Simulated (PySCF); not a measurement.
# Ways to converge the SCF of Cl, part 2 of 4

PySCF 2.14.0; each run moves one setting of the base script, with the edits that it forces. The steps go on from the part before.

## 4. DIIS space 4

Edit 2 changes DIIS space: default → 4.

The input, input.py:

```python
from pyscf import gto, scf, mcscf, mrpt

mol = gto.M(
    atom='Cl 0 0 0',
    basis='cc-pvtz',
    charge=0,
    spin=1,
    symmetry=True,
    verbose=4,
)
mf = scf.ROHF(mol)
mf.diis_space = 4
mf.kernel()
mc = mcscf.CASSCF(mf, 5, 5)
mc.kernel()
mc.analyze()
mrpt.NEVPT(mc).kernel()
mf.dip_moment()
print('orbital energies (hartree):', mf.mo_energy[..., max(0, mol.nelec[1]-3):mol.nelec[0]+3].round(4))
```

The run is started by

```bash
OMP_NUM_THREADS=1 python input.py
```

What it wrote:

```text
[... 47 set-up lines left out, the same as in an earlier log ...]
diis_space = 4
[... 3 set-up lines left out, the same as in an earlier log ...]
SCF max_cycles = 50
[... 6 set-up lines left out, the same as in an earlier log ...]
init E= -459.267133697532
HOMO (p+0) = -0.433830974697165  LUMO (p+0) = 0.476721878391332
cycle= 1 E= -459.476565894182  delta_E= -0.209  |g|= 0.0705  |ddm|= 0.481
HOMO (p+0) = -0.315364079102681  LUMO (p+0) = 0.471970560294744
cycle= 2 E= -459.478654389734  delta_E= -0.00209  |g|= 0.0257  |ddm|= 0.0883
HOMO (p+0) = -0.298495732827778  LUMO (p+0) = 0.47335788924561
cycle= 3 E= -459.478759264582  delta_E= -0.000105  |g|= 0.00288  |ddm|= 0.0117
HOMO (p+0) = -0.297421349312116  LUMO (p+0) = 0.472710968004158
cycle= 4 E= -459.478762185415  delta_E= -2.92e-06  |g|= 0.00035  |ddm|= 0.0027
HOMO (p+0) = -0.297548652690966  LUMO (p+0) = 0.472581598797383
cycle= 5 E= -459.478762245686  delta_E= -6.03e-08  |g|= 4.93e-05  |ddm|= 0.000411
HOMO (p+0) = -0.297529984569621  LUMO (p+0) = 0.47257285378128
cycle= 6 E= -459.478762246426  delta_E= -7.39e-10  |g|= 2.83e-06  |ddm|= 4.8e-05
HOMO (p+0) = -0.297532157422258  LUMO (p+0) = 0.472571938674827
Extra cycle  E= -459.478762246429  delta_E= -2.73e-12  |g|= 7.47e-07  |ddm|= 2.52e-06
converged SCF energy = -459.478762246429

******** <class 'pyscf.mcscf.mc1step_symm.SymAdaptedCASSCF'> ********
CAS (3e+2e, 5o), ncore = 6, nvir = 23
max_cycle_macro = 50
max_cycle_micro = 4
conv_tol = 1e-07
conv_tol_grad = None
orbital rotation max_stepsize = 0.02
orbital rotation threshold for CI restart = 0.01
augmented hessian ah_max_cycle = 30
augmented hessian ah_conv_tol = 1e-12
augmented hessian ah_linear dependence = 1e-14
augmented hessian ah_level shift = 1e-08
augmented hessian ah_start_tol = 2.5
augmented hessian ah_start_cycle = 3
augmented hessian ah_grad_trust_region = 3
kf_trust_region = 3
kf_interval = 4
ci_response_space = 4
ci_grad_trust_region = 3
with_dep4 0
natorb = False
canonicalization = True
sorting_mo_energy = False
ao2mo_level = 2
internal_rotation = False
******** <class 'pyscf.fci.direct_spin1_symm.FCISolver'> ********
max. cycles = 50
conv_tol = 1e-08
davidson only = False
linear dependence = 1e-12
level shift = 0.001
max iter space = 12
nroots = 1
pspace_size = 400
spin = None
CI wfn symmetry = None
Symmetries of active orbitals: p-1 p+1 p+0 p+0 p-1

WARN: Wave-function symmetry for SO3 not supported. Wfn symmetry is mapped to D2h/C2v group.

WARN: mwfnsym Id 5 not found in group SO3. This might be caused by the projection from high-symmetry group to D2h symmetry.

Active space CI wfn symmetry = 5
CASCI E = -459.482922853836  S^2 = 0.7500000
Set conv_tol_grad to 0.000316228
macro iter   1 ( 21 JK    4 micro), CASSCF E = -459.485890061568  dE = -2.96720773e-03  S^2 = 0.7500000
               |grad[o]|=0.00855  |grad[c]|=0.0051  |ddm|=0.00292  |maxRot[o]|=0.312
macro iter   2 ( 12 JK    3 micro), CASSCF E = -459.486189517782  dE = -2.99456214e-04  S^2 = 0.7500000
               |grad[o]|=0.00354  |grad[c]|=0.0027  |ddm|=0.000897  |maxRot[o]|=0.113
macro iter   3 (  7 JK    2 micro), CASSCF E = -459.486247673240  dE = -5.81554573e-05  S^2 = 0.7500000
               |grad[o]|=0.0008  |grad[c]|=0.00517  |ddm|=0.00134  |maxRot[o]|=0.0699
macro iter   4 (  4 JK    1 micro), CASSCF E = -459.486260627353  dE = -1.29541135e-05  S^2 = 0.7500000
               |grad[o]|=0.000664  |grad[c]|=0.00251  |ddm|=0.000733  |maxRot[o]|=0.0326
macro iter   5 (  3 JK    1 micro), CASSCF E = -459.486261513914  dE = -8.86561168e-07  S^2 = 0.7500000
               |grad[o]|=0.000546  |grad[c]|=0.000614  |ddm|=0.000321  |maxRot[o]|=0.00642
macro iter   6 (  3 JK    1 micro), CASSCF E = -459.486261598087  dE = -8.41729388e-08  S^2 = 0.7500000
               |grad[o]|=0.000259  |grad[c]|=0.000188  |ddm|=9.4e-05  |maxRot[o]|=0.00173
1-step CASSCF converged in   6 macro ( 50 JK  12 micro) steps
CASSCF canonicalization
Density matrix diagonal elements [1.99474617e+00 1.99985847e+00 9.98490476e-01 1.70543570e-03
 5.19944792e-03]
CASSCF energy = -459.486261598087
CASCI E = -459.486261598087  E(CI) = -7.35893129548407  S^2 = 0.7500000
Natural occ [1.99477052e+00 1.99985847e+00 9.98495692e-01 1.70022053e-03
 5.17510344e-03]
Natural orbital (expansion on meta-Lowdin AOs) in CAS space
               #1        #2        #3        #4        #5
0 Cl 1s          0.00000   0.00000   0.00000   0.00000   0.00000
0 Cl 2s          0.00000   0.00000   0.00000   0.00000   0.00000
0 Cl 3s          0.00000   0.00000   0.00000   0.00000   0.00000
0 Cl 4s          0.00000   0.00000   0.00000  -0.00000  -0.00000
0 Cl 5s         -0.00000  -0.00000  -0.00000   0.00000  -0.00000
0 Cl 2px         0.00000   0.04068   0.00000   0.00000   0.00000
0 Cl 2py        -0.05723   0.00000   0.00000   0.00000   0.00041
0 Cl 2pz         0.00000   0.00000  -0.00418   0.00180   0.00000
0 Cl 3px         0.00000   0.99914   0.00000   0.00000   0.00000
0 Cl 3py         0.99835   0.00000   0.00000   0.00000   0.00060
0 Cl 3pz         0.00000   0.00000   0.99942   0.02804   0.00000
0 Cl 4px        -0.00000   0.00657  -0.00000   0.00000  -0.00000
0 Cl 4py         0.00215   0.00000  -0.00000   0.00000  -0.92549
0 Cl 4pz        -0.00000  -0.00000   0.03323  -0.91781   0.00000
0 Cl 5px        -0.00000  -0.00541  -0.00000  -0.00000  -0.00000
0 Cl 5py        -0.00374   0.00000  -0.00000   0.00000  -0.37878
0 Cl 5pz         0.00000  -0.00000  -0.00627  -0.39603  -0.00000
0 Cl 3dxy       -0.00000   0.00000  -0.00000   0.00000   0.00000
0 Cl 3dyz        0.00000  -0.00000   0.00000  -0.00000  -0.00000
0 Cl 3dz^2      -0.00000  -0.00000  -0.00000   0.00000  -0.00000
0 Cl 3dxz        0.00000  -0.00000   0.00000  -0.00000   0.00000
0 Cl 3dx2-y2     0.00000  -0.00000  -0.00000   0.00000   0.00000
0 Cl 4dxy       -0.00000   0.00000  -0.00000   0.00000   0.00000
0 Cl 4dyz        0.00000  -0.00000  -0.00000   0.00000  -0.00000
0 Cl 4dz^2      -0.00000   0.00000  -0.00000   0.00000  -0.00000
0 Cl 4dxz       -0.00000   0.00000   0.00000  -0.00000   0.00000
0 Cl 4dx2-y2    -0.00000  -0.00000  -0.00000   0.00000  -0.00000
0 Cl 4f-3       -0.00000  -0.00000  -0.00000   0.00000   0.00000
0 Cl 4f-2        0.00000  -0.00000  -0.00000   0.00000  -0.00000
0 Cl 4f-1       -0.00000  -0.00000  -0.00000   0.00000  -0.00000
0 Cl 4f+0        0.00000  -0.00000   0.00000  -0.00000  -0.00000
0 Cl 4f+1       -0.00000  -0.00000   0.00000  -0.00000   0.00000
0 Cl 4f+2       -0.00000   0.00000   0.00000   0.00000   0.00000
0 Cl 4f+3        0.00000   0.00000  -0.00000   0.00000  -0.00000
<mo_coeff-mcscf|mo_coeff-hf>  1      1        1.00000000
<mo_coeff-mcscf|mo_coeff-hf>  2      2        1.00000000
<mo_coeff-mcscf|mo_coeff-hf>  3      3        0.99999998
<mo_coeff-mcscf|mo_coeff-hf>  4      4        0.99846606
<mo_coeff-mcscf|mo_coeff-hf>  5      5        0.99909488
<mo_coeff-mcscf|mo_coeff-hf>  6      6        0.99999997
<mo_coeff-mcscf|mo_coeff-hf>  7      7        0.99846107
<mo_coeff-mcscf|mo_coeff-hf>  8      8        0.99909459
<mo_coeff-mcscf|mo_coeff-hf>  9      9        0.99999759
<mo_coeff-mcscf|mo_coeff-hf>  10     10       0.88812543
<mo_coeff-mcscf|mo_coeff-hf>  10     31       0.45960078
<mo_coeff-mcscf|mo_coeff-hf>  11     11       0.89816756
<mo_coeff-mcscf|mo_coeff-hf>  11     32       0.43965258
<mo_coeff-mcscf|mo_coeff-hf>  12     12       0.99999970
<mo_coeff-mcscf|mo_coeff-hf>  13     13       0.99999997
<mo_coeff-mcscf|mo_coeff-hf>  14     14       0.99999998
<mo_coeff-mcscf|mo_coeff-hf>  15     15       0.99999998
<mo_coeff-mcscf|mo_coeff-hf>  16     16       0.99999998
<mo_coeff-mcscf|mo_coeff-hf>  17     17       0.99999998
<mo_coeff-mcscf|mo_coeff-hf>  18     18       0.99999998
<mo_coeff-mcscf|mo_coeff-hf>  19     19       0.99999998
<mo_coeff-mcscf|mo_coeff-hf>  20     20       0.99999998
<mo_coeff-mcscf|mo_coeff-hf>  21     21       0.99999998
<mo_coeff-mcscf|mo_coeff-hf>  22     22       0.99999998
<mo_coeff-mcscf|mo_coeff-hf>  23     23       0.99999998
<mo_coeff-mcscf|mo_coeff-hf>  24     24       1.00000000
<mo_coeff-mcscf|mo_coeff-hf>  25     25       1.00000000
<mo_coeff-mcscf|mo_coeff-hf>  26     26       1.00000000
<mo_coeff-mcscf|mo_coeff-hf>  27     27       1.00000000
<mo_coeff-mcscf|mo_coeff-hf>  28     28       1.00000000
<mo_coeff-mcscf|mo_coeff-hf>  29     29       1.00000000
<mo_coeff-mcscf|mo_coeff-hf>  30     30       1.00000000
<mo_coeff-mcscf|mo_coeff-hf>  31     10      -0.45960094
<mo_coeff-mcscf|mo_coeff-hf>  31     31       0.88812304
<mo_coeff-mcscf|mo_coeff-hf>  32     11      -0.43965286
<mo_coeff-mcscf|mo_coeff-hf>  32     32       0.89816257
<mo_coeff-mcscf|mo_coeff-hf>  33     33       0.99999998
<mo_coeff-mcscf|mo_coeff-hf>  34     34       0.99999999
** Largest CI components **
  [alpha occ-orbitals] [beta occ-orbitals]            CI coefficient
  [0 1 2]              [0 1]                           0.998229164930
 ** Mulliken pop on meta-lowdin orthogonal AOs  **
 ** Mulliken pop  **
pop of  0 Cl 1s           2.00000
pop of  0 Cl 2s           1.99996
pop of  0 Cl 3s           1.99995
pop of  0 Cl 4s           0.00002
pop of  0 Cl 5s           0.00007
pop of  0 Cl 2px          2.00000
pop of  0 Cl 2py          1.99998
pop of  0 Cl 2pz          1.99997
pop of  0 Cl 3px          1.99971
pop of  0 Cl 3py          1.99475
pop of  0 Cl 3pz          0.99737
pop of  0 Cl 4px          0.00009
pop of  0 Cl 4py          0.00444
pop of  0 Cl 4pz          0.00254
pop of  0 Cl 5px          0.00006
pop of  0 Cl 5py          0.00077
pop of  0 Cl 5pz          0.00032
pop of  0 Cl 3dxy         0.00000
pop of  0 Cl 3dyz         0.00000
pop of  0 Cl 3dz^2        0.00000
pop of  0 Cl 3dxz         0.00000
pop of  0 Cl 3dx2-y2      0.00000
pop of  0 Cl 4dxy         0.00000
pop of  0 Cl 4dyz         0.00000
pop of  0 Cl 4dz^2        0.00000
pop of  0 Cl 4dxz         0.00000
pop of  0 Cl 4dx2-y2      0.00000
pop of  0 Cl 4f-3         0.00000
pop of  0 Cl 4f-2         0.00000
pop of  0 Cl 4f-1         0.00000
pop of  0 Cl 4f+0         0.00000
pop of  0 Cl 4f+1         0.00000
pop of  0 Cl 4f+2         0.00000
pop of  0 Cl 4f+3         0.00000
 ** Mulliken atomic charges  **
charge of    0Cl =     -0.00000
Mulliken spin population analysis on meta-Lowdin AOs:
 ** Mulliken pop on meta-lowdin orthogonal AOs  **
 ** Mulliken pop  **
pop of  0 Cl 1s           0.00000
pop of  0 Cl 2s           0.00000
pop of  0 Cl 3s           0.00000
pop of  0 Cl 4s          -0.00000
pop of  0 Cl 5s          -0.00000
pop of  0 Cl 2px          0.00000
pop of  0 Cl 2py          0.00000
pop of  0 Cl 2pz          0.00002
pop of  0 Cl 3px          0.00000
pop of  0 Cl 3py          0.00038
pop of  0 Cl 3pz          0.99713
pop of  0 Cl 4px          0.00000
pop of  0 Cl 4py         -0.00015
pop of  0 Cl 4pz          0.00240
pop of  0 Cl 5px          0.00000
pop of  0 Cl 5py         -0.00005
pop of  0 Cl 5pz          0.00028
pop of  0 Cl 3dxy         0.00000
pop of  0 Cl 3dyz         0.00000
pop of  0 Cl 3dz^2        0.00000
pop of  0 Cl 3dxz         0.00000
pop of  0 Cl 3dx2-y2      0.00000
pop of  0 Cl 4dxy         0.00000
pop of  0 Cl 4dyz         0.00000
pop of  0 Cl 4dz^2        0.00000
pop of  0 Cl 4dxz         0.00000
pop of  0 Cl 4dx2-y2      0.00000
pop of  0 Cl 4f-3         0.00000
pop of  0 Cl 4f-2         0.00000
pop of  0 Cl 4f-1        -0.00000
pop of  0 Cl 4f+0         0.00000
pop of  0 Cl 4f+1         0.00000
pop of  0 Cl 4f+2         0.00000
pop of  0 Cl 4f+3         0.00000
 ** Mulliken atomic charges  **
charge of    0Cl =     16.00000
spop of 0 Cl 1s         0.00000
spop of 0 Cl 2s         0.00000
spop of 0 Cl 3s         0.00000
spop of 0 Cl 4s        -0.00000
spop of 0 Cl 5s        -0.00000
spop of 0 Cl 2px        0.00000
spop of 0 Cl 2py        0.00000
spop of 0 Cl 2pz        0.00002
spop of 0 Cl 3px        0.00000
spop of 0 Cl 3py        0.00038
spop of 0 Cl 3pz        0.99713
spop of 0 Cl 4px        0.00000
spop of 0 Cl 4py       -0.00015
spop of 0 Cl 4pz        0.00240
spop of 0 Cl 5px        0.00000
spop of 0 Cl 5py       -0.00005
spop of 0 Cl 5pz        0.00028
spop of 0 Cl 3dxy       0.00000
spop of 0 Cl 3dyz       0.00000
spop of 0 Cl 3dz^2      0.00000
spop of 0 Cl 3dxz       0.00000
spop of 0 Cl 3dx2-y2    0.00000
spop of 0 Cl 4dxy       0.00000
spop of 0 Cl 4dyz       0.00000
spop of 0 Cl 4dz^2      0.00000
spop of 0 Cl 4dxz       0.00000
spop of 0 Cl 4dx2-y2    0.00000
spop of 0 Cl 4f-3       0.00000
spop of 0 Cl 4f-2       0.00000
spop of 0 Cl 4f-1      -0.00000
spop of 0 Cl 4f+0       0.00000
spop of 0 Cl 4f+1       0.00000
spop of 0 Cl 4f+2       0.00000
spop of 0 Cl 4f+3       0.00000
Mulliken atomic spins:
spin of  0Cl =      1.00000

******** <class 'pyscf.mrpt.nevpt2.NEVPT'> ********
NEVPT2 (3e+2e, 5o), ncore = 6, nvir = 23
root = 0
Natural occ [1.99477052e+00 1.99985847e+00 9.98495692e-01 1.70022053e-03
 5.17510344e-03]
Natural orbital (expansion on meta-Lowdin AOs) in CAS space
               #1        #2        #3        #4        #5
0 Cl 1s          0.00000   0.00000   0.00000   0.00000   0.00000
0 Cl 2s          0.00000   0.00000   0.00000   0.00000   0.00000
0 Cl 3s          0.00000   0.00000   0.00000   0.00000   0.00000
0 Cl 4s          0.00000   0.00000   0.00000  -0.00000  -0.00000
0 Cl 5s         -0.00000  -0.00000  -0.00000   0.00000  -0.00000
0 Cl 2px         0.00000   0.04068   0.00000   0.00000   0.00000
0 Cl 2py        -0.05723   0.00000   0.00000   0.00000   0.00041
0 Cl 2pz         0.00000   0.00000  -0.00418   0.00180   0.00000
0 Cl 3px         0.00000   0.99914   0.00000   0.00000   0.00000
0 Cl 3py         0.99835   0.00000   0.00000   0.00000   0.00060
0 Cl 3pz         0.00000   0.00000   0.99942   0.02804   0.00000
0 Cl 4px        -0.00000   0.00657  -0.00000   0.00000  -0.00000
0 Cl 4py         0.00215   0.00000  -0.00000   0.00000  -0.92549
0 Cl 4pz        -0.00000  -0.00000   0.03323  -0.91781   0.00000
0 Cl 5px        -0.00000  -0.00541  -0.00000  -0.00000  -0.00000
0 Cl 5py        -0.00374   0.00000  -0.00000   0.00000  -0.37878
0 Cl 5pz         0.00000  -0.00000  -0.00627  -0.39603  -0.00000
0 Cl 3dxy       -0.00000   0.00000  -0.00000   0.00000   0.00000
0 Cl 3dyz        0.00000  -0.00000   0.00000  -0.00000  -0.00000
0 Cl 3dz^2      -0.00000  -0.00000  -0.00000   0.00000  -0.00000
0 Cl 3dxz        0.00000  -0.00000   0.00000  -0.00000   0.00000
0 Cl 3dx2-y2     0.00000  -0.00000  -0.00000   0.00000   0.00000
0 Cl 4dxy       -0.00000   0.00000  -0.00000   0.00000   0.00000
0 Cl 4dyz        0.00000  -0.00000  -0.00000   0.00000  -0.00000
0 Cl 4dz^2      -0.00000   0.00000  -0.00000   0.00000  -0.00000
0 Cl 4dxz       -0.00000   0.00000   0.00000  -0.00000   0.00000
0 Cl 4dx2-y2    -0.00000  -0.00000  -0.00000   0.00000  -0.00000
0 Cl 4f-3       -0.00000  -0.00000  -0.00000   0.00000   0.00000
0 Cl 4f-2        0.00000  -0.00000  -0.00000   0.00000  -0.00000
0 Cl 4f-1       -0.00000  -0.00000  -0.00000   0.00000  -0.00000
0 Cl 4f+0        0.00000  -0.00000   0.00000  -0.00000  -0.00000
0 Cl 4f+1       -0.00000  -0.00000   0.00000  -0.00000   0.00000
0 Cl 4f+2       -0.00000   0.00000   0.00000   0.00000   0.00000
0 Cl 4f+3        0.00000   0.00000  -0.00000   0.00000  -0.00000
<CAS-nat-orb|mo-hf>  7      7        0.99845776
<CAS-nat-orb|mo-hf>  8      8        0.99909459
<CAS-nat-orb|mo-hf>  9      9        0.99999632
<CAS-nat-orb|mo-hf>  10     10       0.88812208
<CAS-nat-orb|mo-hf>  10     31       0.45960448
<CAS-nat-orb|mo-hf>  11     11       0.89815986
<CAS-nat-orb|mo-hf>  11     32       0.43966072
Sr    (-1)',   E = -0.01140061090958
Si    (+1)',   E = -0.00034752400145
Sijrs (0)  ,   E = -0.01992922416704
Sijr  (+1) ,   E = -0.01004863381057
Srsi  (-1) ,   E = -0.03228474012099
Srs   (-2) ,   E = -0.06731935833740
Sij   (+2) ,   E = -0.00262239259373
Sir   (0)' ,   E = -0.03829680625413
Nevpt2 Energy = -0.182249290194906
Dipole moment(X, Y, Z, Debye):  0.00000,  0.00000,  0.00000
orbital energies (hartree): [-1.0722 -0.4902 -0.4902 -0.2975  0.4726  0.4828  0.4828]
```

It took 1.3 s on 1 thread of Arm Neoverse V1, shared host; peak memory 0.12 GiB.

Outcome: E(SCF) = -459.478762 Eh (no change), 6 cycles, E(CAS) − E(SCF) = -0.00750 Eh, NEVPT2 = -0.18225 Eh.

Natural occupations of the active orbitals: 1.99, 2.00, 1.00, 0.00, 0.01. All lie within 0.1 of a whole number.

(Part 2 of 4 ends here.)
